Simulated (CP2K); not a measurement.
# SiCNCl2F (SMILES N#C[Si](F)(Cl)Cl): BLYP-D3(BJ)/DZVP-MOLOPT-SR-GTH (core potential), part 2 of 2

CP2K 2026.2. The steps go on from the part before.

### Step 3. The doublet cation, same level

File molecule.xyz:

```xyz
6

N      1.752600    -1.361000     1.114200
C      0.923100    -0.763300     0.585900
Si    -0.381900     0.210300    -0.249400
F     -1.471500    -0.801900    -0.758800
Cl     0.422900     1.177100    -1.812500
Cl    -1.203100     1.474700     1.074300
```

File qs.inp:

```
&GLOBAL
 PROJECT qs
 RUN_TYPE ENERGY
 PRINT_LEVEL MEDIUM
&END GLOBAL
&FORCE_EVAL
 METHOD QS
 &DFT
  BASIS_SET_FILE_NAME BASIS_MOLOPT
  POTENTIAL_FILE_NAME GTH_POTENTIALS
  CHARGE 1
  MULTIPLICITY 2
  SPIN_POLARIZED T
  &QS
   METHOD GPW
   EPS_DEFAULT 1.0E-10
  &END QS
  &MGRID
   CUTOFF 400
   REL_CUTOFF 50
   NGRIDS 4
  &END MGRID
  &POISSON
   PERIODIC NONE
   POISSON_SOLVER MULTIPOLE
  &END POISSON
  &SCF
   SCF_GUESS ATOMIC
   EPS_SCF 1.0E-05
   MAX_SCF 40
   &OT
    MINIMIZER CG
    PRECONDITIONER FULL_ALL
   &END OT
   &OUTER_SCF
    EPS_SCF 1.0E-05
    MAX_SCF 5
   &END OUTER_SCF
  &END SCF
  &XC
   &XC_FUNCTIONAL BLYP
   &END XC_FUNCTIONAL
   &VDW_POTENTIAL
    POTENTIAL_TYPE PAIR_POTENTIAL
    &PAIR_POTENTIAL
     TYPE DFTD3(BJ)
     PARAMETER_FILE_NAME dftd3.dat
     REFERENCE_FUNCTIONAL BLYP
     R_CUTOFF 15
    &END PAIR_POTENTIAL
   &END VDW_POTENTIAL
  &END XC
  &PRINT
   &MOMENTS
    PERIODIC F
    REFERENCE COM
    MAX_MOMENT 1
   &END MOMENTS
   &MO_CUBES
    NLUMO 2
    NHOMO -1
    WRITE_CUBE F
   &END MO_CUBES
   &HIRSHFELD OFF
   &END HIRSHFELD
  &END PRINT
 &END DFT
 &SUBSYS
  &CELL
   ABC 10.2 9.8 9.9
   PERIODIC NONE
  &END CELL
  &TOPOLOGY
   COORD_FILE_NAME molecule.xyz
   COORD_FILE_FORMAT XYZ
   &CENTER_COORDINATES
   &END CENTER_COORDINATES
  &END TOPOLOGY
  &KIND N
   BASIS_SET DZVP-MOLOPT-SR-GTH-q5
   POTENTIAL GTH-BLYP-q5
  &END KIND
  &KIND C
   BASIS_SET DZVP-MOLOPT-SR-GTH-q4
   POTENTIAL GTH-BLYP-q4
  &END KIND
  &KIND Si
   BASIS_SET DZVP-MOLOPT-SR-GTH-q4
   POTENTIAL GTH-BLYP-q4
  &END KIND
  &KIND F
   BASIS_SET DZVP-MOLOPT-SR-GTH-q7
   POTENTIAL GTH-BLYP-q7
  &END KIND
  &KIND Cl
   BASIS_SET DZVP-MOLOPT-SR-GTH-q7
   POTENTIAL GTH-BLYP-q7
  &END KIND
 &END SUBSYS
&END FORCE_EVAL
```

The run is started by

```console
$ OMP_NUM_THREADS=1 cp2k.psmp qs.inp > qs.out
```

Output:

```text
CP2K| version string:                                       CP2K version 2026.2
 CP2K| Input file name                                                    qs.inp

 GLOBAL| Basis set file name                                        BASIS_MOLOPT
 GLOBAL| Potential file name                                      GTH_POTENTIALS
 GLOBAL| Coordinate file name                                       molecule.xyz
 GLOBAL| Method name                                                        CP2K
 GLOBAL| Project name                                                         qs
 GLOBAL| Run type                                                         ENERGY
 GLOBAL| FFT library                                                       FFTW3
 GLOBAL| Diagonalization library                                       ScaLAPACK
 GLOBAL| Global print level                                               MEDIUM
 GLOBAL| Total number of message passing processes                             1
 GLOBAL| Number of threads for this process                                    1
 GLOBAL| CPU model name                                                  UNKNOWN

 CELL| Volume [angstrom^3]:                                           989.604000
 CELL| Vector a [angstrom]:      10.200     0.000     0.000   |a| =    10.200000
 CELL| Vector b [angstrom]:       0.000     9.800     0.000   |b| =     9.800000
 CELL| Vector c [angstrom]:       0.000     0.000     9.900   |c| =     9.900000
 CELL| Angle (b,c), alpha [degree]:                                    90.000000
 CELL| Angle (a,c), beta  [degree]:                                    90.000000
 CELL| Angle (a,b), gamma [degree]:                                    90.000000
 CELL| Numerically orthorhombic:                                             YES
 CELL| Periodicity                                                          NONE

 GENERATE|  Preliminary Number of Bonds generated:                             0
 GENERATE|  Achieved consistency in connectivity generation.

 PW_GRID| Information for grid number                                          1
 PW_GRID| Cutoff [a.u.]                                                     30.6
 PW_GRID| spherical cutoff:                                                   NO
 PW_GRID|   Bounds   1              0      49                Points:          50
 PW_GRID|   Bounds   2              0      49                Points:          50
 PW_GRID|   Bounds   3              0      49                Points:          50
 PW_GRID| Volume element (a.u.^3)  0.5343E-01     Volume (a.u.^3)      6678.1789
 PW_GRID| Grid span                                                    HALFSPACE

 DFT| Spin unrestricted (spin-polarized) Kohn-Sham calculation               UKS
 DFT| Multiplicity                                                             2
 DFT| Number of spin states                                                    2
 DFT| Charge                                                                   1
 DFT| Self-interaction correction (SIC)                                       NO
 DFT| Cutoffs: density                                              1.000000E-10
 DFT|          gradient                                             1.000000E-10
 DFT|          tau                                                  1.000000E-10
 DFT|          cutoff_smoothing_range                               0.000000E+00
 DFT| XC density smoothing                                                  NONE
 DFT| XC derivatives                                                          PW

 FUNCTIONAL| BECKE88:
 FUNCTIONAL| LYP:

 vdW POTENTIAL|                                                   Pair Potential
 vdW POTENTIAL|          DFT-D3 (Version 3.1)
 vdW POTENTIAL|          Potential Form: S. Grimme et al, JCP 132: 154104 (2010)
 vdW POTENTIAL|          BJ Damping: S. Grimme et al, JCC 32: 1456 (2011)
 vdW POTENTIAL|          Cutoff Radius [Bohr]:                             28.35
 vdW POTENTIAL|          s6 Scaling Factor:                               1.0000
 vdW POTENTIAL|          a1 Damping Factor:                               0.4298
 vdW POTENTIAL|          s8 Scaling Factor:                               2.6996
 vdW POTENTIAL|          a2 Damping Factor:                               4.2359
 vdW POTENTIAL|          Cutoff for CN calculation:                   0.1000E-05

 QS| Method:                                                                 GPW
 QS| Density plane wave grid type                        NON-SPHERICAL FULLSPACE
 QS| Number of grid levels:                                                    4
 QS| Density cutoff [a.u.]:                                                200.0
 QS| Multi grid cutoff [a.u.]: 1) grid level                               200.0
 QS|                           2) grid level                                66.7
 QS|                           3) grid level                                22.2
 QS|                           4) grid level                                 7.4
 QS| Grid level progression factor:                                          3.0
 QS| Relative density cutoff [a.u.]:                                        25.0
 QS| Interaction thresholds: eps_pgf_orb:                                1.0E-05
 QS|                         eps_filter_matrix:                          0.0E+00
 QS|                         eps_core_charge:                            1.0E-12
 QS|                         eps_rho_gspace:                             1.0E-10
 QS|                         eps_rho_rspace:                             1.0E-10
 QS|                         eps_gvg_rspace:                             1.0E-05
[... 206 lines left out ...]
  Decoupling Energy:                                               0.1081183545
[... 7 lines left out ...]
  Decoupling Energy:                                               0.0947513884
[... 7 lines left out ...]
  Decoupling Energy:                                               0.0990855480
[... 7 lines left out ...]
  Decoupling Energy:                                               0.0993051622
[... 7 lines left out ...]
  Decoupling Energy:                                               0.0991612112
[... 7 lines left out ...]
  Decoupling Energy:                                               0.0992039848
[... 7 lines left out ...]
  Decoupling Energy:                                               0.0995586894
[... 7 lines left out ...]
  Decoupling Energy:                                               0.0995090826
[... 7 lines left out ...]
  Decoupling Energy:                                               0.0993238749
[... 7 lines left out ...]
  Decoupling Energy:                                               0.0994478247
[... 7 lines left out ...]
  Decoupling Energy:                                               0.0995039059
[... 7 lines left out ...]
  Decoupling Energy:                                               0.0994249982
[... 7 lines left out ...]
  Decoupling Energy:                                               0.0993952182
[... 7 lines left out ...]
  Decoupling Energy:                                               0.0994627870
[... 7 lines left out ...]
  Decoupling Energy:                                               0.0995243906
[... 7 lines left out ...]
  Decoupling Energy:                                               0.0995023311
[... 7 lines left out ...]
  Decoupling Energy:                                               0.0994892035
[... 7 lines left out ...]
  Decoupling Energy:                                               0.0995064779
[... 7 lines left out ...]
  Decoupling Energy:                                               0.0995215947
[... 7 lines left out ...]
  Decoupling Energy:                                               0.0995148098
[... 16 lines left out ...]
  Hartree energy:                                              75.77121844374302
[... 5 lines left out ...]
  outer SCF iter =    1 RMS gradient =   0.69E-03 energy =        -73.3217284311
[... 16 lines left out ...]
  Decoupling Energy:                                               0.0997226587
[... 7 lines left out ...]
  Decoupling Energy:                                               0.0996326841
[... 7 lines left out ...]
  Decoupling Energy:                                               0.0994912478
[... 7 lines left out ...]
  Decoupling Energy:                                               0.0995038130
[... 7 lines left out ...]
  Decoupling Energy:                                               0.0996654838
[... 7 lines left out ...]
  Decoupling Energy:                                               0.0994142669
[... 7 lines left out ...]
  Decoupling Energy:                                               0.0996520078
[... 7 lines left out ...]
  Decoupling Energy:                                               0.0995836327
[... 7 lines left out ...]
  Decoupling Energy:                                               0.0996366703
[... 7 lines left out ...]
  Decoupling Energy:                                               0.0997058599
[... 7 lines left out ...]
  Decoupling Energy:                                               0.0996612644
[... 7 lines left out ...]
  Decoupling Energy:                                               0.0996628863
[... 7 lines left out ...]
  Decoupling Energy:                                               0.0996672403
[... 7 lines left out ...]
  Decoupling Energy:                                               0.0996759282
[... 7 lines left out ...]
  Decoupling Energy:                                               0.0996674088
[... 7 lines left out ...]
  Decoupling Energy:                                               0.0996702209
[... 1 line left out ...]
  Decoupling Energy:                                               0.0996698236
     - OT LS       0.31E+00    1.5                      -73.3268540876
  Decoupling Energy:                                               0.0996696270
    33 OT CG       0.31E+00    3.2     0.00000839       -73.3268540983 -9.80E-08

  *** SCF run converged in    33 steps ***

  Electronic density on regular grids:        -32.9999999773        0.0000000227
  Core density on regular grids:               33.9999999975       -0.0000000025
  Total charge density on r-space grids:        1.0000000202
  Total charge density g-space grids:           1.0000000202

  Overlap energy of the core charge distribution:               0.00000743991316
  Self energy of the core charge distribution:               -180.60800633112740
  Core Hamiltonian energy:                                     46.97858347391193
  Hartree energy:                                              75.77407437255607
  Exchange-correlation energy:                                -15.45480862874250
  Dispersion energy:                                           -0.01670442482060

  Total energy:                                               -73.32685409830934

  outer SCF iter =    2 RMS gradient =   0.84E-05 energy =        -73.3268540983
  outer SCF loop converged in   2 iterations or  144 steps

  Integrated spin density:                                          0.9999999996
  Integrated absolute spin density:                                 1.0785074841
  Ideal and single determinant S**2 :                    0.750000       0.753161

 !-----------------------------------------------------------------------------!
                     Mulliken Population Analysis

 #  Atom  Element  Kind  Atomic population (alpha,beta) Net charge  Spin moment
       1     N        1         2.677580     2.466541    -0.144121     0.211038
       2     C        2         1.877970     1.761202     0.360828     0.116769
       3     Si       3         1.737639     1.790003     0.472359    -0.052364
       4     F        4         3.601425     3.596741    -0.198166     0.004685
       5     Cl       5         3.553758     3.191937     0.254305     0.361821
       6     Cl       5         3.551627     3.193577     0.254796     0.358051
 # Total charge and spin       17.000000    16.000000     1.000000     1.000000

 !-----------------------------------------------------------------------------!

 ELECTRIC/MAGNETIC MOMENTS
  Reference Point [Bohr]              8.96904893      9.89305327      9.68655615
  Charges
    Electronic=    -33.00000000    Core=    34.00000000    Total=     1.00000000
  Dipoles are based on the traditional operator.
  Dipole moment [Debye]
    X=  0.3117630E+00 Y=  0.2068029E+01 Z= -0.6769907E-01  Total=      2.0924921

  Eigenvalues of the occupied subspace spin            1
 ---------------------------------------------
      -1.32613377     -1.08897735     -1.05290898     -1.03207980
      -0.78519635     -0.68792565     -0.65743501     -0.65270580
      -0.60073885     -0.59549517     -0.58348651     -0.57481419
      -0.56629691     -0.55617470     -0.54695964     -0.54407508
      -0.54216757
 Fermi Energy [eV] :  -14.753130

  Eigenvalues of the occupied subspace spin            2
 ---------------------------------------------
      -1.32592818     -1.07611953     -1.04104151     -1.01869299
      -0.78270265     -0.68528762     -0.65486725     -0.64876933
      -0.59911470     -0.59318941     -0.56220844     -0.56185925
      -0.55412229     -0.54237584     -0.53781694     -0.53415780
 Fermi Energy [eV] :  -14.535173

  Using OT eigensolver for additional unoccupied orbitals spin            1
  Lowest Eigenvalues of the unoccupied subspace spin            1
 -----------------------------------------------------
 OT| Eigensolver reached convergence in 127 iterations
      -0.29742628     -0.29423697

  Using OT eigensolver for additional unoccupied orbitals spin            2
  Lowest Eigenvalues of the unoccupied subspace spin            2
 -----------------------------------------------------
 OT| Eigensolver reached convergence in 163 iterations
      -0.52847594     -0.29187553

 HOMO - LUMO gap [eV] :    6.659749
 HOMO - LUMO gap [eV] :    0.154611

 ENERGY| Total FORCE_EVAL ( QS ) energy [hartree]            -73.326854098309340

 MEMORY| Estimated peak process memory [MiB]                                1016

 -------------------------------------------------------------------------------
 ----                             MULTIGRID INFO                            ----
 -------------------------------------------------------------------------------
 count for grid        1:          24921          cutoff [a.u.]          200.00
 count for grid        2:          17263          cutoff [a.u.]           66.67
 count for grid        3:           9716          cutoff [a.u.]           22.22
 count for grid        4:           1833          cutoff [a.u.]            7.41
 total gridlevel count  :          53733

 -------------------------------------------------------------------------------
 -                                                                             -
 -                                T I M I N G                                  -
 -                                                                             -
 -------------------------------------------------------------------------------
 SUBROUTINE                       CALLS  ASD         SELF TIME        TOTAL TIME
                                MAXIMUM       AVERAGE  MAXIMUM  AVERAGE  MAXIMUM
 CP2K                                 1  1.0    0.192    0.192  342.768  342.768
 qs_energies                          1  2.0    0.000    0.000  341.913  341.913
 scf_env_do_scf                       1  3.0    0.001    0.001  339.589  339.589
 scf_env_do_scf_inner_loop          144  4.0    0.020    0.020  333.807  333.807
 qs_ks_update_qs_env                146  5.0    0.002    0.002  262.529  262.529
 rebuild_ks_matrix                  144  6.0    0.001    0.001  262.509  262.509
 qs_ks_build_kohn_sham_matrix       144  7.0    0.031    0.031  262.508  262.508
 qs_vxc_create                      144  8.0    0.005    0.005  209.836  209.836
 fft_wrap_pw1pw2                   3556 10.1    0.109    0.109  209.468  209.468
 fft_wrap_pw1pw2_200               2248 11.7    0.710    0.710  200.714  200.714
 xc_vxc_pw_create                    73  9.0    4.367    4.367  149.193  149.193
 xc_pw_derive                      1302 11.0    0.024    0.024  136.954  136.954
 xc_rho_set_and_dset_create         144 10.0   13.775   13.775  127.125  127.125
 fft3d_s                           3557 12.1  103.744  103.744  103.770  103.770
 qs_rho_update_rho_low              145  5.0    0.002    0.002   75.669   75.669
 -------------------------------------------------------------------------------

 -------------------------------------------------------------------------------
```

Run time: 5.7 min. Hardware: 1 thread of Arm Neoverse V1, shared host; peak memory 0.99 GiB.

### Step 4. Summary of results

The summary covers parts 1 to 2.

At BLYP-D3(BJ)/DZVP-MOLOPT-SR-GTH (core potential):

| quantity | value |
| --- | --- |
| singlet SiCNCl2F: total energy | -73.74714 Eh |
| singlet SiCNCl2F: dipole moment | 2.44 D |
| singlet SiCNCl2F: HOMO energy | -8.48 eV |
| singlet SiCNCl2F: LUMO energy | -2.17 eV |
| singlet SiCNCl2F: HOMO–LUMO gap | 6.31 eV |
| singlet SiCNCl2F: dispersion energy | -43.86 kJ/mol |
| doublet cation: total energy | -73.32685 Eh |
| doublet cation: HOMO energy (highest over α and β) | -14.54 eV |
| doublet cation: LUMO energy (lowest over α and β) | -14.38 eV |
| doublet cation: dispersion energy | -43.86 kJ/mol |
| doublet cation: ⟨S²⟩ | 0.753 |
| vertical ionisation energy (to the doublet cation) | 11.436 eV |

The vertical ionisation energy comes to 11.44 eV (1103 kJ/mol). The negative HOMO energy of the first species, 8.48 eV, lies 2.96 eV below that difference.
